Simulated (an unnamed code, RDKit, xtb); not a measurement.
# Isomers of C3H7ClOSi2, a sample narrowed down

A sample of isomers of C3H7ClOSi2 is drawn. Aim: find which of them has the lowest free energy at 298.15 K, then its properties. The sample is small against all isomers, and the most stable one of this formula need not be in it.

The funnel: GFN2-xTB relaxations, single points with a density functional, relaxations at r2SCAN-D4/def2-SVP, harmonic vibrations (at GFN2-xTB), and a last energy at a higher level. All values are calculated.

## 1. Possible bonding patterns

Isomers were taken from a list of plausible structures; this is a sample, not all of them. That gives 14 candidates.

```tsv
label	SMILES	spin
c020	CO[SiH2]C#C[SiH2]Cl	singlet
c023	C#C[Si@H](Cl)OC[SiH3]	singlet
c029	O=C=C(Cl)[SiH2]C[SiH3]	singlet
c138	C#C[SiH2]O[SiH2]CCl	singlet
c163	C=C[SiH2]C(=O)[SiH2]Cl	singlet
c219	O=C[Si@H]1C[Si@H](Cl)C1	singlet
c234	Cl[C@H]1C=CO[SiH2][SiH2]1	singlet
c372	[SiH3]O[Si@@H]1C=C[C@H]1Cl	singlet
c493	O=C=C(Cl)C[SiH2][SiH3]	singlet
c524	C#CC[Si@H](Cl)O[SiH3]	singlet
c564	Cl[Si@@H]1OC=CC[SiH2]1	singlet
c764	C#C[Si@H](CCl)O[SiH3]	singlet
c856	O=C(Cl)C=C([SiH3])[SiH3]	singlet
c967	ClC1=CC[SiH2]O[SiH2]1	singlet
```

Candidates are built by distance geometry, with a force field where one applies, in up to four conformers (letters a to d).

## 2. First filter: tight binding

All 37 starts are relaxed the same way. One of them, c967a (taken from a list of plausible isomers, embedded by distance geometry and MMFF94), in full:

Input file start.xyz:

```xyz
14
c967a
C      0.679700    -0.899381    -1.138709
C      0.622551     0.013539    -2.105497
C      0.022573     1.427263    -2.028036
Cl     1.413126    -2.443641    -1.560114
O     -0.576663     0.920564     0.749919
Si    -0.469694     2.129117    -0.376487
Si    -0.031851    -0.647321     0.631459
H      1.006154    -0.249687    -3.098119
H      0.725348     2.129086    -2.485075
H     -0.890847     1.414359    -2.690989
H     -1.725071     2.908619    -0.500103
H      0.588233     3.078273     0.091365
H     -1.171894    -1.582839     0.848541
H      1.037283    -0.875508     1.616293
```

On the command line:

```
$ xtb start.xyz --gfn 2 --opt
```

Log, shortened:

```text
* xtb version 6.7.1
[...]
          :  # basis functions                  53          :
[...]
          :  # electrons                        40          :
[...]
          :  Hamiltonian                  GFN2-xTB          :
[...]
          :  net charge                          0          :
          :  unpaired electrons                  0          :
[...]
   *** convergence criteria satisfied after 15 iterations ***
[...]
   *** GEOMETRY OPTIMIZATION CONVERGED AFTER 21 ITERATIONS ***
[...]
   *** convergence criteria satisfied after 3 iterations ***
[...]
         ::                     SUMMARY                     ::
         :::::::::::::::::::::::::::::::::::::::::::::::::::::
         :: total energy             -22.149111382097 Eh    ::
         :: gradient norm              0.000805675211 Eh/a0 ::
         :: HOMO-LUMO gap              3.922498767089 eV    ::
         ::.................................................::
         :: SCC energy               -22.358554653816 Eh    ::
         :: -> isotropic ES            0.056286919392 Eh    ::
         :: -> anisotropic ES          0.001012829602 Eh    ::
         :: -> anisotropic XC          0.002614431194 Eh    ::
         :: -> dispersion             -0.012863851382 Eh    ::
         :: repulsion energy           0.209443271719 Eh    ::
         :: add. restraining           0.000000000000 Eh    ::
         :: total charge              -0.000000000000 e     ::
         :::::::::::::::::::::::::::::::::::::::::::::::::::::
[...]
        20        2.0000           -0.3819082             -10.3923 (HOMO)
        21                         -0.2377591              -6.4698 (LUMO)
[...]
     #   Z          covCN         q      C6AA      α(0)
     1   6          2.750    -0.048    29.158     8.842
     2   6          2.970    -0.039    28.957     8.827
     3   6          3.702    -0.167    23.916     6.993
     4  17          1.012    -0.214   105.916    15.745
     5   8          1.539    -0.456    22.054     6.335
     6  14          3.711     0.537    96.232    18.784
     7  14          3.773     0.542    95.879    18.737
     8   1          0.925     0.044     2.398     2.421
     9   1          0.924     0.033     2.549     2.497
    10   1          0.924     0.047     2.363     2.404
    11   1          0.920    -0.075     4.762     3.413
    12   1          0.919    -0.071     4.660     3.376
    13   1          0.919    -0.066     4.518     3.324
    14   1          0.920    -0.066     4.517     3.324
[...]
     #   Z sym  total        # sym  WBO       # sym  WBO       # sym  WBO
 ---------------------------------------------------------------------------
     1   6      3.866 --     2      1.875     4      0.965     7      0.874
     2   6      3.989 --     1      1.875     3      1.044     8      0.960
     3   6      3.976 --     2      1.044     9      0.984    10      0.951
                             6      0.866
     4  17      1.077 --     1      0.965
     5   8      2.314 --     6      1.070     7      1.063
     6  14      3.751 --     5      1.070    12      0.885    11      0.882
                             3      0.866
     7  14      3.766 --     5      1.063    14      0.883    13      0.882
                             1      0.874
     8   1      0.998 --     2      0.960
     9   1      0.999 --     3      0.984
    10   1      0.998 --     3      0.951
[...]
molecular dipole:
                 x           y           z       tot (Debye)
 q only:       -0.589       0.967       0.190
   full:       -0.418       0.700      -0.187       2.126
molecular quadrupole (traceless):
[...]
          | TOTAL ENERGY              -22.149111382097 Eh   |
          | GRADIENT NORM               0.000805675211 Eh/α |
          | HOMO-LUMO GAP               3.922498767089 eV   |
           -------------------------------------------------
[...]
```

## 3. What the search left

37 of the 37 relaxations converged; 1 ended on a minimum already found. 36 distinct structures remain, the lowest 22 here:

```tsv
label	start	SMILES after	spin	energy (kcal/mol)
c524b	drawn	C#CC[Si@H](Cl)O[SiH3]	singlet	0.0
c524a	drawn	C#CC[Si@H](Cl)O[SiH3]	singlet	0.1
c524c	drawn	C#CC[Si@H](Cl)O[SiH3]	singlet	0.2
c524d	drawn	C#CC[Si@H](Cl)O[SiH3]	singlet	0.3
c967a	drawn	ClC1=CC[SiH2]O[SiH2]1	singlet	1.1
c564b	drawn	Cl[Si@@H]1OC=CC[SiH2]1	singlet	14.1
c564a	drawn	Cl[Si@@H]1OC=CC[SiH2]1	singlet	14.3
c372b	drawn	[SiH3]O[Si@@H]1C=C[C@H]1Cl	singlet	25.3
c372a	drawn	[SiH3]O[Si@@H]1C=C[C@H]1Cl	singlet	25.4
c020a	drawn	CO[SiH2]C#C[SiH2]Cl	singlet	36.1
c138a	drawn	C#C[SiH2]O[SiH2]CCl	singlet	36.2
c138b	drawn	C#C[SiH2]O[SiH2]CCl	singlet	36.2
c138c	drawn	C#C[SiH2]O[SiH2]CCl	singlet	36.3
c138d	drawn	C#C[SiH2]O[SiH2]CCl	singlet	36.7
c020b	drawn	CO[SiH2]C#C[SiH2]Cl	singlet	36.7
c764c	drawn	C#C[Si@H](CCl)O[SiH3]	singlet	37.1
c764a	drawn	C#C[Si@H](CCl)O[SiH3]	singlet	37.1
c764b	drawn	C#C[Si@H](CCl)O[SiH3]	singlet	37.2
c764d	drawn	C#C[Si@H](CCl)O[SiH3]	singlet	37.3
c234a	drawn	Cl[C@H]1C=CO[SiH2][SiH2]1	singlet	41.8
c234b	drawn	Cl[C@H]1C=CO[SiH2][SiH2]1	singlet	42.9
c023d	drawn	C#C[Si@H](Cl)OC[SiH3]	singlet	46.1
```

## 4. Single points on the low minima

A choice of the minima (the low ones first, few conformers of a pattern, up to a cap) and the lowest that fell apart get a single point at r2SCAN-D4/def2-SVP on the tight-binding geometry, and one at HF/STO-3G for comparison. The lowest singlets are also tried as triplets at the same geometry (label ending in t). Within 30 kcal/mol but not screened, among others: c524c, c524d. The first, c524b:

Input file input.yaml:

```yaml
crystal:
  periodic: [false, false, false]
  atoms:
    - {symbol: C, position_ang: [0.668944, 2.485366, -2.732446]}
    - {symbol: C, position_ang: [1.172085, 1.630139, -2.063380]}
    - {symbol: C, position_ang: [1.757180, 0.595305, -1.244933]}
    - {symbol: Cl, position_ang: [1.586757, -1.209840, 1.366435]}
    - {symbol: O, position_ang: [-0.743103, 0.089899, 0.122044]}
    - {symbol: Si, position_ang: [0.816107, 0.380529, 0.402297]}
    - {symbol: Si, position_ang: [-2.109533, -0.416877, -0.605768]}
    - {symbol: H, position_ang: [0.245765, 3.235581, -3.330410]}
    - {symbol: H, position_ang: [1.747377, -0.342676, -1.808866]}
    - {symbol: H, position_ang: [2.803144, 0.846344, -1.054191]}
    - {symbol: H, position_ang: [0.834050, 1.556591, 1.257596]}
    - {symbol: H, position_ang: [-2.099378, -1.877893, -0.560711]}
    - {symbol: H, position_ang: [-3.168739, 0.169757, 0.208195]}
    - {symbol: H, position_ang: [-2.076052, 0.088396, -1.975411]}
basis:
  gaussian:
    orbitals: def2-SVP
scf:
  lower_state_search: "off"
hamiltonian:
  xc: {name: r2SCAN}
  dispersion: d4
```

On the command line:

```
$ dft run input.yaml --threads 4 --pin off --max-ram 7830MiB --events-out events.jsonl --progress --plain --runs-dir runs
```

Log, shortened:

```text
Warning: RAYON_NUM_THREADS=4 ignored (pool sized by the plan → 4); use --threads N
Functional definition: r2SCAN
  name "r2SCAN"
[...]
1610 factors; their error is unknown
[...]
mean field -33533.51124715 eV, -1232.3338085025 hartree, gradient 8.8e-6 eV, S^2 0.000000; 0 other end points of the search recorded, 0 dependent functions left out
reference -33533.51125896 eV, -1232.3338089364 hartree; 39, 39 occupied and 106, 106 virtual orbitals, 1610 factors
Total energy: -33533.62012743 eV, -1232.3378097790 hartree
Checks for a lower state left out: stability, starts, cluster_reference, orbital_swaps, neighbouring_geometries, increment
```

Run time: 2 s. Hardware: 4 threads of Arm Neoverse V2, shared host; peak memory 0.2 GiB.

Relative energies in kcal/mol, each column from its lowest structure that stays in one piece:

```tsv
label	SMILES	spin	GFN2-xTB	HF/STO-3G	r2SCAN-D4/def2-SVP
c967a	ClC1=CC[SiH2]O[SiH2]1	singlet	1.1	16.9	0.0
c564a	Cl[Si@@H]1OC=CC[SiH2]1	singlet	14.3	0.0	0.4
c564b	Cl[Si@@H]1OC=CC[SiH2]1	singlet	14.1	0.0	0.5
c524a	C#CC[Si@H](Cl)O[SiH3]	singlet	0.1	33.7	4.5
c524b	C#CC[Si@H](Cl)O[SiH3]	singlet	0.0	33.3	4.9
c372b	[SiH3]O[Si@@H]1C=C[C@H]1Cl	singlet	25.3	52.7	24.1
c372a	[SiH3]O[Si@@H]1C=C[C@H]1Cl	singlet	25.4	53.6	24.2
c967at	ClC1=CC[SiH2]O[SiH2]1	triplet	–	–	84.8
c564at	Cl[Si@@H]1OC=CC[SiH2]1	triplet	–	–	94.1
```

Measured from c967a, GFN2-xTB misplaces c564a by 13 kcal/mol against r2SCAN-D4/def2-SVP, so minima dropped on its energies alone could hide the lowest isomer.

## 5. Refinement at r2SCAN-D4/def2-SVP

3 candidates are relaxed at r2SCAN-D4/def2-SVP (chosen among the lowest in one piece, one conformer a pattern). The first, c967a:

Input file input.yaml:

```yaml
crystal:
  periodic: [false, false, false]
  atoms:
    - {symbol: C, position_ang: [0.713134, -0.814354, -1.124821]}
    - {symbol: C, position_ang: [0.693573, 0.095186, -2.095778]}
    - {symbol: C, position_ang: [-0.115510, 1.356300, -2.083924]}
    - {symbol: Cl, position_ang: [1.663503, -2.255832, -1.374732]}
    - {symbol: O, position_ang: [-0.473579, 0.921411, 0.691801]}
    - {symbol: Si, position_ang: [-0.317296, 2.154396, -0.360966]}
    - {symbol: Si, position_ang: [-0.126836, -0.668174, 0.559104]}
    - {symbol: H, position_ang: [1.271242, -0.079853, -2.998030]}
    - {symbol: H, position_ang: [0.317197, 2.055192, -2.800328]}
    - {symbol: H, position_ang: [-1.111513, 1.113029, -2.467454]}
    - {symbol: H, position_ang: [-1.564560, 2.902130, -0.244780]}
    - {symbol: H, position_ang: [0.876886, 2.903671, 0.023420]}
    - {symbol: H, position_ang: [-1.398275, -1.383636, 0.592305]}
    - {symbol: H, position_ang: [0.800982, -0.977024, 1.638632]}
basis:
  gaussian:
    orbitals: def2-SVP
total_charge: 0
hamiltonian:
  xc: {name: r2SCAN}
  dispersion: d4
scf:
  lower_state_search: "off"
relax:
  f_tol: 0.006
```

On the command line:

```
$ dft run input.yaml --threads 4 --pin off --max-ram 7830MiB --events-out events.jsonl --progress --plain --runs-dir runs
```

Log, shortened:

```text
Warning: RAYON_NUM_THREADS=4 ignored (pool sized by the plan → 4); use --threads N
[...]
[... 2 set-up lines as earlier in the session ...]
[...]
1610 factors; their error is unknown
[...]
mean field -33533.71384536 eV, -1232.3412538494 hartree, gradient 5.5e-6 eV, S^2 0.000000; 0 other end points of the search recorded, 0 dependent functions left out
[...]
reference -33533.71385668 eV, -1232.3412542655 hartree; 39, 39 occupied and 106, 106 virtual orbitals, 1610 factors
relax step   1: F+E_penalty+E_count = -33533.83140073 eV  Δ(F+E_penalty+E_count) = +0.000e0 eV  max|allowed force component| = 9.190e-1 eV/Å  Δτ_max = 0.0000 Å  (19 SCF iters, accepted)
[...]
relax step   3: F+E_penalty+E_count = -33534.04022532 eV  Δ(F+E_penalty+E_count) = -2.136e-2 eV  max|allowed force component| = 2.689e-1 eV/Å  Δτ_max = 0.0539 Å  (20 SCF iters, accepted)
[...]
Atom 5 at    -0.345906     2.143582    -0.370392 Å, force    -0.002446    -0.000730     0.000582 eV/Å
Atom 6 at    -0.121133    -0.670825     0.568288 Å, force     0.001190    -0.000651     0.000788 eV/Å
Atom 7 at     1.235169    -0.116703    -3.029911 Å, force     0.000703    -0.000223     0.002754 eV/Å
Atom 8 at     0.327648     2.124731    -2.760115 Å, force    -0.000257     0.000900     0.000534 eV/Å
Atom 9 at    -1.136357     1.189823    -2.512506 Å, force    -0.000469     0.000677    -0.000297 eV/Å
Atom 10 at    -1.474474     3.114557    -0.357930 Å, force    -0.000090     0.000468    -0.000560 eV/Å
Atom 11 at     0.914485     2.828792     0.044166 Å, force     0.000235     0.000315    -0.000649 eV/Å
Atom 12 at    -1.253164    -1.634380     0.655227 Å, force     0.000011    -0.000083    -0.001068 eV/Å
Atom 13 at     0.867700    -0.962928     1.642162 Å, force     0.000296     0.000640    -0.000285 eV/Å
Dipole moment:    -0.091872     0.284834    -0.286062 e Å
Checks for a lower state left out: stability, starts, cluster_reference, orbital_swaps, neighbouring_geometries, increment
```

Wall time 25 s (4 threads of Arm Neoverse V2, shared host); peak memory 0.22 GiB.

Energy change by step (eV): 0.0000, -0.1875, -0.2088, -0.2140, -0.2191, -0.2233, -0.2243, -0.2245, -0.2246, -0.2246.

After the run. Bond lengths: C1–C2 1.348 Å, C2–C3 1.509 Å, C1–Cl4 1.761 Å, C3–Si6 1.890 Å, O5–Si6 1.673 Å, C1–Si7 1.879 Å, O5–Si7 1.669 Å, C2–H8 1.099 Å, C3–H9 1.104 Å, C3–H10 1.108 Å, Si6–H11 1.489 Å, Si6–H12 1.493 Å, Si7–H13 1.489 Å, Si7–H14 1.489 Å. Some angles: C1–C2–C3 124.7°, C2–C1–Cl4 119.7°, C2–C1–Si7 127.3°, Cl4–C1–Si7 113.0°, C2–C3–Si6 114.6°, C3–Si6–O5 107.2°, Si6–O5–Si7 125.8°, C1–Si7–O5 106.1°, C1–C2–H8 118.1°, C3–C2–H8 117.2°.

## 6. After refinement

```tsv
label	spin	r2SCAN-D4/def2-SVP (kcal/mol)	r2SCAN-D4/def2-SVP, relaxed (kcal/mol)	time
c564a	singlet	0.4	0.0	42 s
c967a	singlet	0.0	0.2	25 s
c524a	singlet	4.5	4.0	47 s
```

c564a: Bond lengths: C1–C2 1.346 Å, C2–C3 1.508 Å, C1–O5 1.365 Å, Cl4–Si6 2.085 Å, O5–Si6 1.683 Å, C3–Si7 1.903 Å, Si6–Si7 2.325 Å, Si6–H8 1.483 Å, C1–H9 1.095 Å, C2–H10 1.095 Å, C3–H11 1.108 Å, C3–H12 1.103 Å, Si7–H13 1.492 Å, Si7–H14 1.495 Å. Some angles: C1–C2–C3 128.3°, C2–C1–O5 128.3°, C2–C3–Si7 113.5°, C1–O5–Si6 128.2°, Cl4–Si6–O5 108.8°, Cl4–Si6–Si7 106.3°, O5–Si6–Si7 101.9°, C3–Si7–Si6 95.2°, C1–C2–H10 114.4°, C3–C2–H10 117.2°.

c967a: Bond lengths: C1–C2 1.348 Å, C2–C3 1.509 Å, C1–Cl4 1.761 Å, C3–Si6 1.890 Å, O5–Si6 1.673 Å, C1–Si7 1.879 Å, O5–Si7 1.669 Å, C2–H8 1.099 Å, C3–H9 1.104 Å, C3–H10 1.108 Å, Si6–H11 1.489 Å, Si6–H12 1.493 Å, Si7–H13 1.489 Å, Si7–H14 1.489 Å. Some angles: C1–C2–C3 124.7°, C2–C1–Cl4 119.7°, C2–C1–Si7 127.3°, Cl4–C1–Si7 113.0°, C2–C3–Si6 114.6°, C3–Si6–O5 107.2°, Si6–O5–Si7 125.8°, C1–Si7–O5 106.1°, C1–C2–H8 118.1°, C3–C2–H8 117.2°.

c524a: Bond lengths: C1–C2 1.217 Å, C2–C3 1.450 Å, C3–Si6 1.887 Å, Cl4–Si6 2.071 Å, O5–Si6 1.639 Å, O5–Si7 1.667 Å, C1–H8 1.074 Å, C3–H9 1.105 Å, C3–H10 1.105 Å, Si6–H11 1.481 Å, Si7–H12 1.489 Å, Si7–H13 1.492 Å, Si7–H14 1.490 Å. Some angles: C1–C2–C3 175.2°, C2–C3–Si6 108.8°, C3–Si6–Cl4 107.5°, C3–Si6–O5 109.8°, Cl4–Si6–O5 109.4°, Si6–O5–Si7 147.9°, C2–C1–H8 178.3°, C2–C3–H9 111.7°, C2–C3–H10 111.4°, Si6–C3–H9 109.4°.

## 7. Are they minima? Harmonic frequencies

The lowest few in one piece go on as finalists. In this search the thermal terms come from GFN2-xTB at its own nearest minimum. The first, c564a:

Input file start.xyz:

```xyz
14
c564a
C     -0.206012     0.401065    -1.946092
C     -1.066927     1.413329    -1.730760
C     -1.329343     2.161413    -0.447942
Cl     2.208180     1.576197     0.887955
O      0.626757    -0.207131    -1.051726
Si     0.776137     0.088505     0.598254
Si    -1.277740     1.055062     1.099285
H      1.312188    -1.165193     1.182135
H     -0.106425    -0.043826    -2.941765
H     -1.627341     1.727221    -2.617858
H     -0.569569     2.953749    -0.294213
H     -2.298492     2.684021    -0.504051
H     -1.300208     1.849200     2.362553
H     -2.388758     0.055084     1.095659
```

On the command line:

```
$ xtb start.xyz --gfn 2 --ohess tight
```

Log, shortened:

```text
* xtb version 6.7.1
[...]
          :  # basis functions                  53          :
[...]
          :  # electrons                        40          :
[...]
          :  Hamiltonian                  GFN2-xTB          :
[...]
          :  net charge                          0          :
          :  unpaired electrons                  0          :
[...]
   *** convergence criteria satisfied after 15 iterations ***
[...]
   *** GEOMETRY OPTIMIZATION CONVERGED AFTER 23 ITERATIONS ***
[...]
   *** convergence criteria satisfied after 3 iterations ***
[...]
         ::                     SUMMARY                     ::
         :::::::::::::::::::::::::::::::::::::::::::::::::::::
         :: total energy             -22.128136461661 Eh    ::
         :: gradient norm              0.000172864425 Eh/a0 ::
         :: HOMO-LUMO gap              4.281872850830 eV    ::
         ::.................................................::
         :: SCC energy               -22.339502527554 Eh    ::
         :: -> isotropic ES            0.046735365023 Eh    ::
         :: -> anisotropic ES         -0.000524339658 Eh    ::
         :: -> anisotropic XC          0.003840495921 Eh    ::
         :: -> dispersion             -0.012557289631 Eh    ::
         :: repulsion energy           0.211366065893 Eh    ::
         :: add. restraining           0.000000000000 Eh    ::
         :: total charge              -0.000000000000 e     ::
         :::::::::::::::::::::::::::::::::::::::::::::::::::::
[...]
        20        2.0000           -0.3736814             -10.1684 (HOMO)
        21                         -0.2163254              -5.8865 (LUMO)
[...]
molecular dipole:
                 x           y           z       tot (Debye)
 q only:       -1.262      -0.186       0.386
   full:       -1.034      -0.136      -0.199       2.698
molecular quadrupole (traceless):
[...]
          | TOTAL ENERGY              -22.128136461808 Eh   |
          | TOTAL ENTHALPY            -22.028051560582 Eh   |
          | TOTAL FREE ENERGY         -22.072359906087 Eh   |
          | GRADIENT NORM               0.000172346054 Eh/α |
[...]
```

Hardware: 4 threads of Arm Neoverse V2, shared host.

## 8. Zero-point energy and free-energy terms

As xtb prints them, at 298.15 K, with its own treatment of low modes:

```tsv
label	SMILES	spin	lowest mode (cm⁻¹)	zero-point (kcal/mol)	G − E (kcal/mol)
c564a	Cl[Si@@H]1OC=CC[SiH2]1	singlet	51	56.5	35.0
c967a	ClC1=CC[SiH2]O[SiH2]1	singlet	40	54.8	33.3
c524a	C#CC[Si@H](Cl)O[SiH3]	singlet	27	52.7	29.0
```

## 9. Energies at the top level

Single points at CCSD(T)/def2-SVP + MP2/def2-TZVPP - MP2/def2-SVP on the refined geometries decide the order.

c564a, CCSD(T)/def2-SVP:

Input file input.yaml:

```yaml
crystal:
  periodic: [false, false, false]
  atoms:
    - {symbol: C, position_ang: [-0.206012, 0.401065, -1.946092]}
    - {symbol: C, position_ang: [-1.066927, 1.413329, -1.730760]}
    - {symbol: C, position_ang: [-1.329343, 2.161413, -0.447942]}
    - {symbol: Cl, position_ang: [2.208180, 1.576197, 0.887955]}
    - {symbol: O, position_ang: [0.626757, -0.207131, -1.051726]}
    - {symbol: Si, position_ang: [0.776137, 0.088505, 0.598254]}
    - {symbol: Si, position_ang: [-1.277740, 1.055062, 1.099285]}
    - {symbol: H, position_ang: [1.312188, -1.165193, 1.182135]}
    - {symbol: H, position_ang: [-0.106425, -0.043826, -2.941765]}
    - {symbol: H, position_ang: [-1.627341, 1.727221, -2.617858]}
    - {symbol: H, position_ang: [-0.569569, 2.953749, -0.294213]}
    - {symbol: H, position_ang: [-2.298492, 2.684021, -0.504051]}
    - {symbol: H, position_ang: [-1.300208, 1.849200, 2.362553]}
    - {symbol: H, position_ang: [-2.388758, 0.055084, 1.095659]}
basis:
  gaussian:
    orbitals: def2-SVP
correlation:
  method: ccsd_t
  frozen_orbitals: {H: 0, Si: 5, C: 1, O: 1, Cl: 5}
```

On the command line:

```
$ dft run input.yaml --threads 4 --pin off --max-ram 7830MiB --events-out events.jsonl --progress --plain --runs-dir runs
```

Log, shortened:

```text
Warning: RAYON_NUM_THREADS=4 ignored (pool sized by the plan → 4); use --threads N
Functional definition: HF
  name "HF"
[...]
1423 factors; integrals over basis functions are off by at most 1.3e-3 eV
[...]
mean field -33456.47950408 eV, -1229.5029441585 hartree, gradient 2.7e-6 eV, S^2 0.000000; 0 other end points of the search recorded, 0 dependent functions left out
19 core orbitals not correlated: weight in the atoms' cores, before any rotation towards them, 1.000 or more for the frozen orbitals, at most 0.000 for the correlated occupied ones
reference -33456.47950408 eV, -1229.5029441585 hartree; 20, 20 occupied and 106, 106 virtual orbitals, 1423 factors
second order -24.51935693 eV of doubles, -0.00000000 eV of singles
cycle   1  -25.58157034 eV  change    -1.1e0 eV  update   1.2e-1
[...]
cycle   9  -26.44387168 eV  change   -2.6e-5 eV  update   3.3e-5
perturbative correction -0.85983517 eV, -0.0315983596 hartree
Total energy: -33483.78321093 eV, -1230.5063368781 hartree
```

It took 22 s on 4 threads of Arm Neoverse V2, shared host; peak memory 1.1 GiB.

(Continued in part 2 of 2.)
